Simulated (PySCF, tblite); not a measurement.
**C5H9BN2O: geometry, infrared bands and NMR shifts**

What infrared bands and NMR shifts should C5H9BN2O (`CC#[N+][BH2-][C@H](C#N)OC`) show?

The runs use tblite 0.8.0 and PySCF 2.14.0, with density-fitted response routines of our own; the level of theory stands in each step. All values are computed, except where a source is named. Atoms count from 0, in the outputs and in this text.

## Step 1: Starting geometry

18 atoms, charge 0, multiplicity 1; geometry from: force field or distance geometry start.

Bonds of the start (Å): C0–C1 1.49, C1–N2 1.14, N2–B3 1.51, B3–C4 1.60, C4–C5 1.45, C5–N6 1.16, C4–O7 1.38, O7–C8 1.37, C0–H9 1.10, C0–H10 1.10, C0–H11 1.13, B3–H12 1.21, B3–H13 1.16, C4–H14 1.11, C8–H15 1.11, C8–H16 1.12, C8–H17 1.09.

## Step 2: Relaxing the molecule with GFN2-xTB

The job: settings as JSON, then the geometry in Å.

```
{"job": {"kind": "relax", "xc": "GFN2-xTB", "basis": "xTB"}, "charge": 0, "multiplicity": 1}
C      3.716200    -0.033600     0.599300
C      2.381000    -0.369300     0.033800
N      1.350800    -0.630100    -0.383600
B     -0.023800    -0.923800    -0.947800
C     -1.070100    -0.225400     0.035400
C     -0.508400    -0.243800     1.374400
N     -0.064500    -0.238700     2.442700
O     -2.248100    -0.930300    -0.048000
C     -3.272200    -0.126300    -0.484400
H      4.408700    -0.765800     0.166600
H      3.908200     1.015300     0.335900
H      3.702400    -0.150800     1.718300
H     -0.237000    -2.109600    -0.821200
H     -0.125600    -0.654100    -2.074300
H     -1.173200     0.837500    -0.261000
H     -4.222600    -0.701000    -0.533700
H     -3.430400     0.659600     0.293800
H     -3.100200     0.331700    -1.458000
```

Run with:

```
OMP_NUM_THREADS=1 python probes_run.py task.json out
```

This one command runs all jobs of the session in turn.

Log:

```text
step      E/eV     max force
  0    -716.86322    2.549
  1    -716.94795    5.251
  2    -717.13560    1.828
  3    -717.16633    2.253
  4    -717.22209    0.857
  5    -717.25607    0.502
  6    -717.28482    0.380
  7    -717.30326    0.287
  8    -717.31796    0.312
  9    -717.32614    0.281
 10    -717.33304    0.214
 11    -717.33902    0.237
 12    -717.34398    0.156
 13    -717.34708    0.128
 14    -717.34888    0.120
 15    -717.35032    0.115
 16    -717.35158    0.090
 17    -717.35241    0.072
 18    -717.35288    0.045
 19    -717.35315    0.036
 20    -717.35335    0.030
 21    -717.35351    0.033
 22    -717.35366    0.030
 23    -717.35378    0.024
 24    -717.35389    0.022
 25    -717.35399    0.024
 26    -717.35411    0.026
 27    -717.35424    0.027
 28    -717.35435    0.023
 29    -717.35443    0.022
 30    -717.35452    0.026
 31    -717.35468    0.039
 32    -717.35494    0.056
 33    -717.35530    0.052
 34    -717.35562    0.040
 35    -717.35585    0.032
 36    -717.35606    0.052
 37    -717.35631    0.068
 38    -717.35660    0.057
 39    -717.35687    0.040
 40    -717.35711    0.041
 41    -717.35739    0.062
 42    -717.35776    0.080
 43    -717.35817    0.067
 44    -717.35848    0.045
 45    -717.35868    0.039
 46    -717.35886    0.041
 47    -717.35904    0.046
 48    -717.35921    0.029
 49    -717.35936    0.027
 50    -717.35954    0.033
 51    -717.35982    0.062
 52    -717.36019    0.072
 53    -717.36057    0.051
 54    -717.36090    0.052
 55    -717.36126    0.048
 56    -717.36178    0.089
 57    -717.36247    0.105
 58    -717.36307    0.073
 59    -717.36343    0.049
 60    -717.36366    0.053
 61    -717.36390    0.071
 62    -717.36420    0.059
 63    -717.36471    0.039
 64    -717.36488    0.042
 65    -717.36531    0.059
 66    -717.36567    0.045
 67    -717.36603    0.063
 68    -717.36627    0.035
 69    -717.36648    0.030
 70    -717.36670    0.067
 71    -717.36698    0.065
 72    -717.36731    0.055
 73    -717.36770    0.043
 74    -717.36812    0.069
 75    -717.36864    0.105
 76    -717.36928    0.124
 77    -717.36994    0.094
 78    -717.37069    0.084
 79    -717.37161    0.078
 80    -717.37268    0.096
 81    -717.37343    0.119
 82    -717.37569    0.152
 83    -717.37876    0.208
 84    -717.38103    0.212
 85    -717.38652    0.342
 86    -717.38993    0.129
 87    -717.39389    0.172
 88    -717.39775    0.189
 89    -717.40263    0.136
 90    -717.40595    0.160
 91    -717.40900    0.141
 92    -717.40973    0.270
 93    -717.41558    0.155
 94    -717.41989    0.177
 95    -717.43041    0.308
 96    -717.43570    0.208
 97    -717.44501    0.300
 98    -717.45129    0.301
 99    -717.45512    0.404
100    -717.45627    0.250
101    -717.45911    0.300
102    -717.46016    0.093
103    -717.46075    0.166
104    -717.46124    0.068
105    -717.46154    0.054
106    -717.46185    0.053
107    -717.46210    0.059
108    -717.46238    0.048
109    -717.46265    0.044
110    -717.46293    0.047
111    -717.46320    0.041
112    -717.46341    0.031
113    -717.46351    0.021
114    -717.46355    0.015
115    -717.46358    0.012
116    -717.46361    0.018
117    -717.46366    0.036
118    -717.46376    0.055
119    -717.46392    0.065
120    -717.46418    0.057
121    -717.46456    0.056
122    -717.46507    0.063
123    -717.46562    0.068
124    -717.46616    0.102
125    -717.46662    0.081
126    -717.46732    0.062
127    -717.46811    0.063
128    -717.46897    0.138
129    -717.46982    0.154
130    -717.47129    0.205
131    -717.47246    0.259
132    -717.47504    0.261
133    -717.47944    0.505
134    -717.48297    0.278
135    -717.47745    0.515
136    -717.47600    0.441
137    -717.47742    0.369
138    -717.48800    0.138
139    -717.48801    0.325
140    -717.49059    0.178
141    -717.49175    0.101
142    -717.49401    0.139
143    -717.49640    0.183
144    -717.49220    0.714
145    -717.50044    0.221
146    -717.50279    0.186
147    -717.50716    0.501
148    -717.51199    0.285
149    -717.51539    0.174
150    -717.52112    0.287
151    -717.52302    0.309
152    -717.52488    0.273
153    -717.52704    0.081
154    -717.52830    0.110
155    -717.52947    0.309
156    -717.53081    0.153
157    -717.53200    0.125
158    -717.53291    0.167
159    -717.53413    0.076
160    -717.53499    0.058
161    -717.53586    0.054
162    -717.53664    0.101
163    -717.53737    0.136
164    -717.53839    0.163
165    -717.54025    0.152
166    -717.54152    0.114
167    -717.54268    0.119
168    -717.54386    0.107
169    -717.54523    0.112
170    -717.54662    0.117
171    -717.54673    0.155
172    -717.54797    0.065
173    -717.54833    0.045
174    -717.54878    0.054
175    -717.54903    0.052
176    -717.54942    0.049
177    -717.54968    0.059
178    -717.54985    0.041
179    -717.54997    0.036
180    -717.55008    0.035
181    -717.55019    0.024
182    -717.55027    0.023
183    -717.55035    0.020
184    -717.55042    0.024
185    -717.55051    0.033
186    -717.55062    0.037
187    -717.55072    0.040
188    -717.55080    0.033
189    -717.55087    0.038
190    -717.55095    0.029
191    -717.55105    0.030
192    -717.55117    0.029
193    -717.55128    0.030
194    -717.55137    0.032
195    -717.55145    0.043
196    -717.55153    0.046
197    -717.55160    0.049
198    -717.55164    0.033
199    -717.55168    0.035
200    -717.55171    0.027
201    -717.55174    0.027
202    -717.55178    0.018
203    -717.55181    0.022
204    -717.55184    0.014
205    -717.55187    0.019
206    -717.55188    0.010
207    -717.55189    0.007
```

Along the way: (not every step is listed)

| step | energy from step 0 (eV) | largest force (eV/Å) |
| --- | --- | --- |
| 0 | 0.0000 | 2.5494 |
| 1 | -0.0847 | 5.2510 |
| 2 | -0.2724 | 1.8282 |
| 3 | -0.3031 | 2.2533 |
| 4 | -0.3589 | 0.8571 |
| 5 | -0.3929 | 0.5020 |
| 6 | -0.4216 | 0.3802 |
| 7 | -0.4400 | 0.2866 |
| 8 | -0.4547 | 0.3124 |
| 27 | -0.4910 | 0.0266 |
| 46 | -0.4956 | 0.0406 |
| 65 | -0.5021 | 0.0593 |
| 84 | -0.5178 | 0.2124 |
| 103 | -0.5975 | 0.1658 |
| 122 | -0.6019 | 0.0630 |
| 141 | -0.6285 | 0.1013 |
| 160 | -0.6718 | 0.0585 |
| 179 | -0.6868 | 0.0365 |
| 198 | -0.6884 | 0.0334 |
| 202 | -0.6886 | 0.0176 |
| 203 | -0.6886 | 0.0220 |
| 204 | -0.6886 | 0.0140 |
| 205 | -0.6887 | 0.0189 |
| 206 | -0.6887 | 0.0100 |
| 207 | -0.6887 | 0.0066 |

Close pairs (by a distance rule), those that changed most:

| bond | before (Å) | after (Å) | change (Å) |
| --- | --- | --- | --- |
| B3–C4 | 1.597 | 1.673 | +0.077 |
| C0–C1 | 1.488 | 1.426 | -0.062 |
| C4–O7 | 1.375 | 1.426 | +0.051 |
| N2–B3 | 1.515 | 1.471 | -0.043 |
| C0–H11 | 1.125 | 1.091 | -0.035 |
| O7–C8 | 1.373 | 1.403 | +0.030 |
| B3–H12 | 1.211 | 1.184 | -0.028 |
| B3–H13 | 1.163 | 1.188 | +0.025 |

The next job starts from the end point, and lists it.

## Step 3: Harmonic vibrations with GFN2-xTB

The job: settings as JSON, then the geometry in Å.

```
{"job": {"kind": "ir", "xc": "GFN2-xTB", "basis": "xTB"}, "charge": 0, "multiplicity": 1}
C      2.941471    -0.723087     1.285543
C      2.056139    -0.667651     0.169138
N      1.349862    -0.618384    -0.733993
B      0.298968    -0.444714    -1.749217
C     -1.018609     0.095332    -0.870064
C     -0.626463     1.255508    -0.114841
N     -0.241554     2.126626     0.525842
O     -1.475319    -0.940087    -0.002026
C     -2.689998    -0.647302     0.636973
H      2.750586    -1.627431     1.863523
H      3.976175    -0.723302     0.942676
H      2.769472     0.150463     1.915241
H      0.079255    -1.504047    -2.229877
H      0.677249     0.382829    -2.512673
H     -1.817417     0.380331    -1.573390
H     -2.937687    -1.515733     1.245855
H     -2.607681     0.237106     1.281889
H     -3.493209    -0.474901    -0.092256
```

Log:

```text
mode    cm-1     km/mol
  1      25.5      8.62
  2      35.1      0.18
  3      48.2      7.35
  4      98.1      7.51
  5     136.8      4.56
  6     153.1      0.91
  7     177.5      1.40
  8     220.2      3.15
  9     247.6      6.28
 10     293.2      0.45
 11     335.7      0.13
 12     362.1      1.11
 13     415.8      3.63
 14     573.5      9.07
 15     598.5     11.29
 16     703.5      4.66
 17     763.5     12.97
 18     783.9      0.07
 19     915.0      4.44
 20     949.6     42.24
 21     993.0     20.62
 22    1000.3     16.25
 23    1015.4     24.30
 24    1034.4      7.60
 25    1073.1    181.51
 26    1086.9     71.80
 27    1126.7      4.86
 28    1137.5      2.95
 29    1161.8     19.45
 30    1180.8      7.29
 31    1270.2     12.79
 32    1363.4     39.36
 33    1402.8     16.32
 34    1404.3     18.27
 35    1409.9      1.97
 36    1474.2      4.33
 37    1494.6      2.63
 38    2371.2    216.31
 39    2402.7     11.57
 40    2484.0    149.32
 41    2518.6    122.77
 42    2830.3     53.60
 43    2887.5     60.17
 44    2914.4     54.00
 45    3007.3      0.47
 46    3008.9      0.82
 47    3012.2      0.22
 48    3018.1     28.88
```

The strongest bands and the atoms that carry them (share of the mass-weighted mode):

| cm⁻¹ | km/mol | atoms |
| --- | --- | --- |
| 1073 | 181.5 | N2 23 %, C0 19 %, O7 12 %, C1 11 % |
| 1087 | 71.8 | O7 36 %, C8 20 %, C4 16 % |
| 2371 | 216.3 | C5 59 %, N6 40 % |
| 2484 | 149.3 | H13 92 % |
| 2519 | 122.8 | H12 92 % |
| 2830 | 53.6 | H14 93 % |
| 2888 | 60.2 | H17 66 %, H16 26 % |
| 2914 | 54.0 | H16 68 %, H17 28 % |

## Step 4: NMR shieldings: PBE0/pcSseg-1

Settings changed since step 3:

```diff
@@ -1,2 +1,2 @@
-{"job": {"kind": "ir", "xc": "GFN2-xTB", "basis": "xTB"}, "charge": 0, "multiplicity": 1}
+{"job": {"kind": "nmr", "xc": "PBE0", "basis": "pcSseg-1"}, "charge": 0, "multiplicity": 1}
 C      2.941471    -0.723087     1.285543
```

Method: GIAO PBE0/pcSseg-1 NMR shielding, non-relativistic, gas phase.

Log:

```text
coarse grid: 15312 points
cycle   1  E = -404.7722201220  dE =  1.272e+00  |g| = 7.074e-01  |ddm| = 3.755e+00
cycle   2  E = -404.5472894088  dE =  2.249e-01  |g| = 1.285e+00  |ddm| = 1.601e+00
cycle   3  E = -404.8825923686  dE = -3.353e-01  |g| = 1.810e-01  |ddm| = 9.643e-01
cycle   4  E = -404.8881871848  dE = -5.595e-03  |g| = 8.331e-02  |ddm| = 1.518e-01
cycle   5  E = -404.8894403721  dE = -1.253e-03  |g| = 2.304e-02  |ddm| = 6.339e-02
cycle   6  E = -404.8895380994  dE = -9.773e-05  |g| = 1.009e-02  |ddm| = 2.154e-02
cycle   7  E = -404.8895571907  dE = -1.909e-05  |g| = 3.789e-03  |ddm| = 8.298e-03
cycle   8  E = -404.8895600906  dE = -2.900e-06  |g| = 5.815e-04  |ddm| = 2.661e-03
final grid: 148792 points
cycle   9  E = -404.9502306312  dE = -3.967e-05  |g| = 1.157e-02  |ddm| = 3.343e-02
cycle  10  E = -404.9502112543  dE =  1.938e-05  |g| = 1.592e-02  |ddm| = 1.771e-02
cycle  11  E = -404.9502566123  dE = -4.536e-05  |g| = 1.965e-03  |ddm| = 1.069e-02
cycle  12  E = -404.9502574455  dE = -8.332e-07  |g| = 4.061e-04  |ddm| = 1.806e-03
cycle  13  E = -404.9502574704  dE = -2.490e-08  |g| = 2.289e-04  |ddm| = 3.806e-04
cycle  14  E = -404.9502574809  dE = -1.054e-08  |g| = 3.584e-05  |ddm| = 1.489e-04
cycle  15  E = -404.9502574812  dE = -2.955e-10  |g| = 7.717e-06  |ddm| = 3.573e-05
converged SCF energy = -404.9502574812

GIAO shielding tensors (ppm)
atom      isotropic    diamagn.    paramagn.     s11        s22        s33       span
  0 C      185.226     249.822     -64.596    177.110    177.436    201.131     24.021
  1 C       66.588     273.646    -207.058    -29.056    -22.767    251.585    280.641
  2 N       41.926     332.672    -290.746   -101.155    -99.822    326.756    427.911
  3 B      130.784     187.725     -56.941    124.480    130.655    137.217     12.736
  4 C      117.404     251.550    -134.146     82.970    106.507    162.734     79.763
  5 C       58.172     266.239    -208.066    -62.193    -54.482    291.192    353.385
  6 N      -33.095     344.234    -377.328   -193.347   -170.637    264.701    458.048
  7 O      307.632     400.332     -92.699    283.438    291.198    348.261     64.823
  8 C      125.636     244.737    -119.102     91.946    101.720    183.242     91.296
  9 H       29.267      27.994       1.273     24.391     27.133     36.277     11.886
 10 H       29.312      24.621       4.691     24.316     26.748     36.873     12.557
 11 H       28.862      30.159      -1.298     23.508     27.719     35.358     11.850
 12 H       29.586      29.676      -0.090     26.340     29.198     33.219      6.879
 13 H       29.715      29.670       0.045     26.402     29.250     33.493      7.091
 14 H       28.129      31.179      -3.050     25.507     27.235     31.645      6.138
 15 H       27.922      29.474      -1.551     23.717     25.503     34.547     10.830
 16 H       27.946      30.670      -2.723     24.204     26.498     33.137      8.932
 17 H       28.551      28.561      -0.010     24.689     25.993     34.971     10.282
```

Run time: 1.7 min. Hardware: 1 thread of Intel Xeon at 2.50GHz, shared host; peak memory 0.86 GiB.

The references, computed at this level on geometries of the same kind, shield at (ppm): 1H TMS 31.72, 13C TMS 186.9, 15N NH3 267.7, 17O H2O 336.1, 11B BF3·OEt2 100.1. Their shielding less the atom's gives the shift. The references are single molecules in the gas phase, so shifts against H2O, NH3, PH3, H3PO4 or CFCl3 are not on the usual liquid scales and can be off by tens of ppm. Atoms listed in one row are averaged.

| atoms | environment | σ (ppm) | δ (ppm) | δ scaled to CDCl3 |
| --- | --- | --- | --- | --- |
| C5 | nitrile carbon | 58.2 | 128.8 | 123.7 |
| C1 | nitrilium-type carbon | 66.6 | 120.3 | 115.5 |
| C4 | sp3 CH bonded to B and O, α to a nitrile | 117.4 | 69.5 | 65.9 |
| C8 | methyl carbon bonded to O | 125.6 | 61.3 | 57.9 |
| C0 | methyl carbon α to a nitrile | 185.2 | 1.7 | -0.3 |
| H14 | hydrogen on an sp3 CH bonded to B and O, α to a nitrile | 28.13 | 3.59 | 3.49 |
| H15, H16, H17 | hydrogen on a methyl carbon bonded to O | 28.14 | 3.58 | 3.48 |
| H9, H10, H11 | hydrogen on a methyl carbon α to a nitrile | 29.15 | 2.57 | 2.53 |
| H12 | hydrogen on a boron bonded to C, N | 29.59 | 2.13 | – |
| H13 | hydrogen on a boron bonded to C, N | 29.71 | 2.00 | – |
| N6 | nitrile nitrogen | -33.1 | 300.8 | – |
| N2 | donor nitrogen of a Lewis adduct | 41.9 | 225.8 | – |
| B3 | boron bonded to C, N, 2 H | 130.8 | -30.7 | – |
| O7 | ether oxygen | 307.6 | 28.4 | – |

The scaled column applies a straight-line fit of computed shieldings to shifts measured in CDCl3 (root-mean-square error 0.16 ppm for H, 1.9 ppm for C).

The run also stored atomic charges by several schemes (e):

| atoms | Mulliken | IAO | Hirshfeld | ESP fit |
| --- | --- | --- | --- | --- |
| C0 | -0.18 | -0.46 | -0.06 | -0.55 |
| C1 | 0.22 | 0.25 | 0.20 | 0.47 |
| N2 | -0.30 | 0.03 | 0.00 | -0.14 |
| B3 | 0.17 | -0.22 | -0.04 | -0.13 |
| C4 | -0.09 | -0.06 | 0.00 | 0.06 |
| C5 | 0.07 | 0.13 | 0.07 | 0.31 |
| N6 | -0.29 | -0.29 | -0.26 | -0.49 |
| O7 | -0.51 | -0.39 | -0.14 | -0.29 |
| C8 | -0.02 | -0.20 | -0.05 | -0.19 |

Mayer bond orders: C0–C1 1.06, C1–N2 2.61, N2–B3 0.73, B3–C4 0.77, C4–C5 0.99, C5–N6 3.02, C4–O7 0.89, O7–C8 0.94.

## Step 5: What came out

| quantity | value |
| --- | --- |
| strongest single infrared mode (GFN2-xTB) | 2371 cm⁻¹, 216 km/mol |
| zero-point energy (GFN2-xTB) | 84.2 kcal/mol |
| 13C shifts against TMS (PBE0/pcSseg-1) | 128.8, 120.3, 69.5, 61.3, 1.7 ppm |
| 1H shifts against TMS (PBE0/pcSseg-1, means over atoms taken as alike) | 3.59, 3.58, 2.57, 2.13, 2.00 ppm |
| 15N shifts against NH3 (PBE0/pcSseg-1) | 300.8, 225.8 ppm |
| 11B shifts against BF3·OEt2 (PBE0/pcSseg-1) | -30.7 ppm |
| 17O shifts against H2O (PBE0/pcSseg-1) | 28.4 ppm |

**Reading.** Over 207 steps the energy fell by 0.689 eV; of the close pairs, B3–C4 changed most, 1.597 to 1.673 Å. All 48 modes are real, so the xTB geometry is a minimum. The strongest single mode, at 2371 cm⁻¹, moves mainly C5 and N6. GFN2-xTB is a fitted tight-binding method: band positions and strengths are rough. Its intensities can rank the bands wrongly. At PBE0/pcSseg-1: The widest tensor belongs to N6: span 458 ppm, with a paramagnetic part of -377 ppm.
